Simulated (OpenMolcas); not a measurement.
**Ni²⁺ among point charges: CASSCF and CASPT2 levels and susceptibility**

How does a field of 4 point charges split the states of Ni²⁺, and what χT follows?

Program: OpenMolcas 26.06. Level of theory: state-averaged CASSCF and CASPT2, spin-orbit coupling by RASSI with atomic mean-field integrals. These are calculated values, not measurements, unless marked.

## 1. The system

```
Species                           : Ni²⁺ (nickel, Z = 28, 26 electrons)
Basis                             : ANO-RCC-VDZP [5s4p2d1f], 34 functions
Scalar Hamiltonian                : DKH2, point nucleus
Inactive shells                   : 1s 2s 2p 3s 3p
Active space                      : 8 electrons in 5 orbitals (3d)
Some configurations of this space : 3d8
Orbitals                          : optimised for each spin and parity, averaged over all roots
```

Outer shells as boxes (Hund's rule):

3d8
```
3d [↑↓][↑↓][↑↓][↑ ][↑ ]
```

The ion sits among 4 point charges of -1.62 e arranged as a square (D4h), 1.74 Å from the ion.

Each step is its own input file, run in one work folder so that later steps find the files of earlier ones. Labels, J, g values, rates, χT and fits are worked out afterwards by a script from the matrices that RASSI stores. The input lists half of the charges; inversion (Group=XYZ) makes the rest.

## 2. One- and two-electron integrals

File a.inp:

```
&GATEWAY
Coord
1

Ni 0.0 0.0 0.0
Basis=ANO-RCC-VDZP
Group=XYZ
NoMove
AngMom=0.0 0.0 0.0
AMFI
XField
2 Angstrom 0
1.740000 0.000000 0.000000 -1.620000
0.000000 1.740000 0.000000 -1.620000
&SEWARD
```

Started as:

```sh
OMP_NUM_THREADS=1 MOLCAS_MEM=1689 MOLCAS_PROJECT=a pymolcas a.inp > a.log
```

The program printed:

```text
Basis set label: NI.ANO-RCC...5S4P2D1F.

      Electronic valence basis set:
      ------------------
      Associated Effective Charge  28.000000 au
      Associated Actual Charge     28.000000 au
      Nuclear Model: Point charge

      Shell  nPrim  nBasis  Cartesian Spherical Contaminant
         s      21       5        X
         p      15       4        X
         d      10       2                 X
         f       6       1                 X
                  Relativistic Douglas-Kroll-Hess integrals:
                    - DKH order of Hamiltonian: 2
                    - DKH order of Properties : 0
                  Atomic mean-field integrals
```

## 3. Reference wave functions, triplets of even parity, 10 roots

File a.inp:

```
&RASSCF
FileOrb=start.orb
Symmetry=1
Spin=3
nActEl=8 0 0
Inactive=3 6
Ras2=5 0
CIRoot=10 10 1
SDav=10
CIMx=300
Iter=120 100
PrWF=0.3
OrbListing=Nothing
MaxOrb=0
>>> COPY $Project.JobIph JOB001
```

start.orb holds the contracted functions of the basis, ordered by shell, or the orbitals of the step before.

The program printed, shortened:

```text
[...]
      Number of active orbitals                  5
[...]
      Spin quantum number                      1.0
[...]
      Active orbitals                            5   0
[...]
      Number of CSFs                            10
      Number of root(s) required                10
[...]
      Convergence after 12 iterations
[...]
      Natural orbitals and occupation numbers for root  1
      sym 1:   1.138789   1.861211   2.000000   1.861211   1.138789
      Natural orbitals and occupation numbers for root  2
      sym 1:   1.861211   1.138789   2.000000   1.861211   1.138789
      Natural orbitals and occupation numbers for root  3
      sym 1:   1.155425   1.844575   2.000000   1.844575   1.155425
::    RASSCF root number  1 Total energy:  -1522.19298026
::    RASSCF root number  2 Total energy:  -1522.19298026
::    RASSCF root number  3 Total energy:  -1522.19075681
[...]
::    RASSCF root number  7 Total energy:  -1522.15098606
::    RASSCF root number  8 Total energy:  -1522.09259430
::    RASSCF root number  9 Total energy:  -1522.03645090
::    RASSCF root number 10 Total energy:  -1522.03645090
```

## 4. CASSCF: singlets of even parity, 15 roots

File a.inp:

```
&RASSCF
FileOrb=start.orb
Symmetry=1
Spin=1
nActEl=8 0 0
Inactive=3 6
Ras2=5 0
CIRoot=15 15 1
SDav=15
CIMx=300
Iter=120 100
PrWF=0.3
OrbListing=Nothing
MaxOrb=0
>>> COPY $Project.JobIph JOB002
```

The program printed, shortened:

```text
[...]
      Number of active orbitals                  5
[...]
      Spin quantum number                      0.0
[...]
      Active orbitals                            5   0
[...]
      Number of CSFs                            15
      Number of root(s) required                15
[...]
      Convergence after  9 iterations
[...]
      Natural orbitals and occupation numbers for root  1
      sym 1:   0.171923   1.943029   1.942383   1.999637   1.943029
      Natural orbitals and occupation numbers for root  2
      sym 1:   1.000000   2.000000   2.000000   2.000000   1.000000
      Natural orbitals and occupation numbers for root  3
      sym 1:   1.243067   1.756933   2.000000   1.756933   1.243067
::    RASSCF root number  1 Total energy:  -1522.15118525
::    RASSCF root number  2 Total energy:  -1522.13013848
::    RASSCF root number  3 Total energy:  -1522.11311858
[...]
::    RASSCF root number 12 Total energy:  -1521.99889952
::    RASSCF root number 13 Total energy:  -1521.99889952
::    RASSCF root number 14 Total energy:  -1521.99059392
::    RASSCF root number 15 Total energy:  -1521.87118388
```

## 5. State interaction with spin-orbit coupling

File a.inp:

```
&RASSI
NrOfJobIphs=2 10 15
1 2 3 4 5 6 7 8 9 10
1 2 3 4 5 6 7 8 9 10 11 12 13 14 15
IphNames
JOB001
JOB002
EJob
SpinOrbit
DIPRint=1.0
SOCoupling=1000.0
Subsets=2
Property=9
'ANGMOM' 1 'ANGMOM' 2 'ANGMOM' 3 'MLTPL  1' 1 'MLTPL  1' 2 'MLTPL  1' 3
'AMFI' 1 'AMFI' 2 'AMFI' 3
SOProperty=3
'ANGMOM' 1 'ANGMOM' 2 'ANGMOM' 3
```

The program printed, shortened:

```text
SPIN-FREE ENERGIES:
  (Shifted by EMIN (a.u.) =      -1522.1929802556)
 SF State       Relative EMIN(au)   Rel lowest level(eV)    D:o, cm**(-1)      L_eff
     1             0.0000000000        0.0000000000              0.0000         2.9
     2             0.0000000000        0.0000000000              0.0000         2.9
     3             0.0022234408        0.0605029059            487.9888         2.3
     4             0.0149913305        0.4079348840           3290.2167         3.0
     5             0.0316680578        0.8617317512           6950.3353         2.9
     6             0.0316680578        0.8617317512           6950.3353         2.9
    11             0.0417950065        1.1373000640           9172.9436         3.1
     7             0.0419941949        1.1427202566           9216.6604         3.0
    12             0.0628417759        1.7100118356          13792.1756         4.0
    13             0.0798616744        2.1731468690          17527.6116         2.3
[...]
Eigenvalues of complex Hamiltonian:
   -----------------------------------
  (Shifted by EMIN (a.u.) =      -1522.1929802556)
 SO State       Relative EMIN(au)   Rel lowest level(eV)    D:o, cm**(-1)     J-value
     1            -0.0043759278        0.0000000000              0.0000         2.0
     2            -0.0039626078        0.0112470117             90.7133         1.7
     3            -0.0010962432        0.0892447667            719.8076         2.6
     4            -0.0010962432        0.0892447667            719.8076         2.6
     5             0.0013900254        0.1568995797           1265.4805         2.6
     6             0.0022399666        0.1800276584           1452.0210         2.5
     7             0.0024905956        0.1868476214           1507.0277         2.3
     8             0.0024905956        0.1868476214           1507.0277         2.3
     9             0.0032750779        0.2081944716           1679.2017         1.9
    10             0.0148958097        0.5244106948           4229.6575         2.3
    11             0.0148958097        0.5244106948           4229.6575         2.3
[...]
```

Time for these steps: 5.5 s (1 thread of Intel Xeon 6975P-C (Granite Rapids), shared host).

Spin-free states, with their symmetry labels:

| state | degeneracy | E (cm-1) | free-ion L (%) |
| --- | --- | --- | --- |
| 3E | 2 | 0 | F (97) |
| 3A2 | 1 | 488 | F (59) |
| 3B1 | 1 | 3290 | F (100) |
| 3E | 2 | 6950 | F (92) |
| 1A1 | 1 | 9173 | G (49) |
| 3B2 | 1 | 9217 | F (100) |
| 1A2 | 1 | 13792 | G (100) |
| 1E | 2 | 17528 | D (86) |
| 1A1 | 1 | 17975 | G (55) |
| 1B1 | 1 | 21579 | D (84) |
| 3A2 | 1 | 22032 | P (59) |
| 1B2 | 1 | 26249 | D (92) |
| 1E | 2 | 27196 | G (93) |
| 3E | 2 | 34354 | P (89) |
| 1B1 | 1 | 36842 | G (84) |
| 1B2 | 1 | 37474 | G (92) |
| 1E | 2 | 42596 | G (93) |
| 1A1 | 1 | 44419 | G (95) |
| 1A1 | 1 | 70626 | S (93) |

With spin-orbit coupling:

```json
{"E (cm-1)": "0.0", "Degeneracy": "1", "Label": "A1", "2S+1": "3", "g": ""}
{"E (cm-1)": "90.7", "Degeneracy": "1", "Label": "A2", "2S+1": "3", "g": ""}
{"E (cm-1)": "719.8", "Degeneracy": "2", "Label": "E", "2S+1": "3", "g": "0.00 0.00 2.99"}
{"E (cm-1)": "1265", "Degeneracy": "1", "Label": "A1", "2S+1": "3", "g": ""}
{"E (cm-1)": "1452", "Degeneracy": "1", "Label": "B2", "2S+1": "3", "g": ""}
{"E (cm-1)": "1507", "Degeneracy": "2", "Label": "E", "2S+1": "3", "g": "0.00 0.00 2.38"}
{"E (cm-1)": "1679", "Degeneracy": "1", "Label": "B1", "2S+1": "3", "g": ""}
{"E (cm-1)": "4230", "Degeneracy": "2", "Label": "E", "2S+1": "3", "g": "0.00 0.00 4.90"}
{"E (cm-1)": "4432", "Degeneracy": "1", "Label": "B2", "2S+1": "3", "g": ""}
{"E (cm-1)": "7528", "Degeneracy": "1", "Label": "B1", "2S+1": "3", "g": ""}
{"E (cm-1)": "7752", "Degeneracy": "2", "Label": "E", "2S+1": "3", "g": "0.00 0.00 0.35"}
{"E (cm-1)": "7852", "Degeneracy": "1", "Label": "B2", "2S+1": "3", "g": ""}
{"E (cm-1)": "8066", "Degeneracy": "1", "Label": "A2", "2S+1": "3", "g": ""}
{"E (cm-1)": "8075", "Degeneracy": "1", "Label": "A1", "2S+1": "3", "g": ""}
{"E (cm-1)": "10314", "Degeneracy": "1", "Label": "A1", "2S+1": "1", "g": ""}
{"E (cm-1)": "10375", "Degeneracy": "2", "Label": "E", "2S+1": "3", "g": "0.00 0.00 2.83"}
{"E (cm-1)": "10430", "Degeneracy": "1", "Label": "B1", "2S+1": "3", "g": ""}
{"E (cm-1)": "14791", "Degeneracy": "1", "Label": "A2", "2S+1": "1", "g": ""}
{"E (cm-1)": "18484", "Degeneracy": "2", "Label": "E", "2S+1": "1", "g": "0.00 0.00 1.45"}
{"E (cm-1)": "19003", "Degeneracy": "1", "Label": "A1", "2S+1": "1", "g": ""}
{"E (cm-1)": "22554", "Degeneracy": "1", "Label": "B1", "2S+1": "1", "g": ""}
{"E (cm-1)": "22989", "Degeneracy": "1", "Label": "A1", "2S+1": "3", "g": ""}
{"E (cm-1)": "23088", "Degeneracy": "2", "Label": "E", "2S+1": "3", "g": "0.00 0.00 3.89"}
{"E (cm-1)": "27149", "Degeneracy": "1", "Label": "B2", "2S+1": "1", "g": ""}
```

Principal g values are given for doublets only; a zero marks a field direction without first-order Zeeman splitting.

Powder χT (cm³ K/mol): 0.08 at 2 K, 0.19 at 5 K, 0.38 at 10 K, 0.75 at 20 K, 1.65 at 50 K, 2.25 at 100 K, 2.48 at 150 K, 2.62 at 200 K, 2.71 at 250 K, 2.77 at 300 K.

Orbitals of the lowest block (energies include the constant potential of the surroundings):

| shell | space | energy (hartree) | mean occupation | ⟨r²⟩ (bohr²) |
| --- | --- | --- | --- | --- |
| 1s | inactive | -307.5743 | 2.000 | 0.00389 |
| 2s | inactive | -37.4266 | 2.000 | 0.0700 |
| 2p | inactive | -31.8904 | 6.000 | 0.0566 |
| 3s | inactive | -3.8263 | 2.000 | 0.633 |
| 3p | inactive | -2.1303 | 6.000 | 0.717 |
| 3d | RAS2 |  | 8.000 | 1.35 |

## 6. CASPT2: IPEA 0.25, imaginary shift 0.1 (closed shells correlated: 3s 3p)

File a.inp:

```
>>> COPY JOB001 $Project.JobIph
&CASPT2
Multistate=10 1 2 3 4 5 6 7 8 9 10
NoMult
Frozen=2 3
IPEA=0.25
Imaginary=0.1
MaxIter=60
WThr=0.0 0.3 0.05
PrWF=0.5
NoMix
>>> COPY JOB002 $Project.JobIph
&CASPT2
Multistate=15 1 2 3 4 5 6 7 8 9 10 11 12 13 14 15
NoMult
Frozen=2 3
IPEA=0.25
Imaginary=0.1
MaxIter=60
WThr=0.0 0.3 0.05
PrWF=0.5
NoMix
```

The program printed, shortened:

```text
[...]
      Active orbitals                            5   0
[...]
      E2 (Variational):          -0.4799488174
      Total energy:           -1522.6729290730
[...]
::    CASPT2 Root  1     Total energy:  -1522.67292907
::    CASPT2 Root  2     Total energy:  -1522.67292907
[...]
::    CASPT2 Root 12     Total energy:  -1522.47355129
::    CASPT2 Root 13     Total energy:  -1522.47355130
::    CASPT2 Root 14     Total energy:  -1522.46648112
::    CASPT2 Root 15     Total energy:  -1522.38379344
```

This run: 1.8 s of run time, 1 thread of Intel Xeon 6975P-C (Granite Rapids), shared host.

SS-CASPT2: lowest energy less the reference's lowest, -0.4850 hartree; reference weights 0.923 to 0.933.

Spin-free states, with their symmetry labels:

| state | degeneracy | E (cm-1) | free-ion L (%) |
| --- | --- | --- | --- |
| 3A2 | 1 | 0 | F (59) |
| 3E | 2 | 1114 | F (97) |
| 3B1 | 1 | 6579 | F (100) |
| 1A1 | 1 | 8689 | G (49) |
| 3E | 2 | 8954 | F (92) |
| 1A2 | 1 | 12866 | G (100) |
| 3B2 | 1 | 13472 | F (100) |
| 1E | 2 | 15832 | D (86) |
| 1A1 | 1 | 19387 | G (55) |
| 1B1 | 1 | 22259 | D (84) |
| 3A2 | 1 | 23146 | P (59) |
| 1E | 2 | 26787 | G (93) |
| 1B2 | 1 | 27316 | D (92) |
| 3E | 2 | 36072 | P (89) |
| 1B1 | 1 | 37590 | G (84) |
| 1B2 | 1 | 38029 | G (92) |
| 1E | 2 | 44872 | G (93) |
| 1A1 | 1 | 46424 | G (95) |
| 1A1 | 1 | 64572 | S (93) |

With spin-orbit coupling:

```json
{"E (cm-1)": "0", "Degeneracy": "1", "Label": "A1", "2S+1": "3", "g": ""}
{"E (cm-1)": "250", "Degeneracy": "2", "Label": "E", "2S+1": "3", "g": "0.00 0.00 3.58"}
{"E (cm-1)": "610", "Degeneracy": "1", "Label": "A2", "2S+1": "3", "g": ""}
{"E (cm-1)": "740", "Degeneracy": "1", "Label": "A1", "2S+1": "3", "g": ""}
{"E (cm-1)": "1480", "Degeneracy": "2", "Label": "E", "2S+1": "3", "g": "0.00 0.00 4.16"}
{"E (cm-1)": "2090", "Degeneracy": "1", "Label": "B2", "2S+1": "3", "g": ""}
{"E (cm-1)": "2210", "Degeneracy": "1", "Label": "B1", "2S+1": "3", "g": ""}
{"E (cm-1)": "6890", "Degeneracy": "2", "Label": "E", "2S+1": "3", "g": "0.00 0.00 4.75"}
{"E (cm-1)": "7000", "Degeneracy": "1", "Label": "B2", "2S+1": "3", "g": ""}
{"E (cm-1)": "9000", "Degeneracy": "1", "Label": "A1", "2S+1": "1", "g": ""}
{"E (cm-1)": "9070", "Degeneracy": "1", "Label": "B1", "2S+1": "3", "g": ""}
{"E (cm-1)": "9190", "Degeneracy": "2", "Label": "E", "2S+1": "3", "g": "0.00 0.00 0.48"}
{"E (cm-1)": "9280", "Degeneracy": "1", "Label": "B2", "2S+1": "3", "g": ""}
{"E (cm-1)": "9470", "Degeneracy": "1", "Label": "A2", "2S+1": "3", "g": ""}
{"E (cm-1)": "9700", "Degeneracy": "1", "Label": "A1", "2S+1": "3", "g": ""}
{"E (cm-1)": "13290", "Degeneracy": "1", "Label": "A2", "2S+1": "1", "g": ""}
{"E (cm-1)": "13890", "Degeneracy": "2", "Label": "E", "2S+1": "3", "g": "0.00 0.00 3.04"}
{"E (cm-1)": "13950", "Degeneracy": "1", "Label": "B1", "2S+1": "3", "g": ""}
{"E (cm-1)": "16350", "Degeneracy": "2", "Label": "E", "2S+1": "1", "g": "0.00 0.00 1.30"}
{"E (cm-1)": "19820", "Degeneracy": "1", "Label": "A1", "2S+1": "1", "g": ""}
{"E (cm-1)": "22660", "Degeneracy": "1", "Label": "B1", "2S+1": "1", "g": ""}
{"E (cm-1)": "23510", "Degeneracy": "1", "Label": "A1", "2S+1": "3", "g": ""}
{"E (cm-1)": "23570", "Degeneracy": "2", "Label": "E", "2S+1": "3", "g": "0.00 0.00 3.92"}
{"E (cm-1)": "27200", "Degeneracy": "2", "Label": "E", "2S+1": "1", "g": "0.00 0.00 5.34"}
```

Powder χT (cm³ K/mol): 0.02 at 2 K, 0.05 at 5 K, 0.10 at 10 K, 0.20 at 20 K, 0.50 at 50 K, 0.96 at 100 K, 1.25 at 150 K, 1.42 at 200 K, 1.53 at 250 K, 1.61 at 300 K.

## 7. The methods side by side

A. CASSCF
B. SS-CASPT2, IPEA 0.25, imaginary shift 0.1 (closed shells correlated: 3s 3p)

| method | ground state | first state of that spin (cm-1) | first gap with spin-orbit (cm-1) | χT at 300 K |
| --- | --- | --- | --- | --- |
| A | 3E | 3A2 488 | 90.7 | 2.77 |
| B | 3A2 | 3E 1114 | 247.6 | 1.61 |

## 8. Summary of results

```
                                            quantity                                                                        value
                                              method  SS-CASPT2, IPEA 0.25, imaginary shift 0.1 (closed shells correlated: 3s 3p)
                              spin-free ground state                                              3A2, 1-fold in its orbital part
first state of the same spin within the active space                                                              3E at 1110 cm⁻¹
                                        lowest level                                                                    1-fold A1
                                          next level                                                                   247.6 cm⁻¹
                                         χT at 300 K                                                               1.61 cm³ K/mol
                           effective moment at 300 K                                                                      3.59 μB
```

Cost by method:

| method | time of its own steps | time with the reference |
| --- | --- | --- |
| A. CASSCF | 5.5 s | 5.5 s |
| B. SS-CASPT2, IPEA 0.25, imaginary shift 0.1, +3s 3p | 1.8 s | 7.3 s |

Times are of one thread on a shared host.

**Reading.** The spin-free ground state (3A2) comes to 59 % from free-ion F terms and keeps the highest spin of the shell. χT at 300 K is 1.61, against 1.00 cm³ K/mol for the spin alone, so orbital moment adds to it. The field of point charges can differ much from that of real complexes. This is an electrostatic model: the charges have no orbitals.
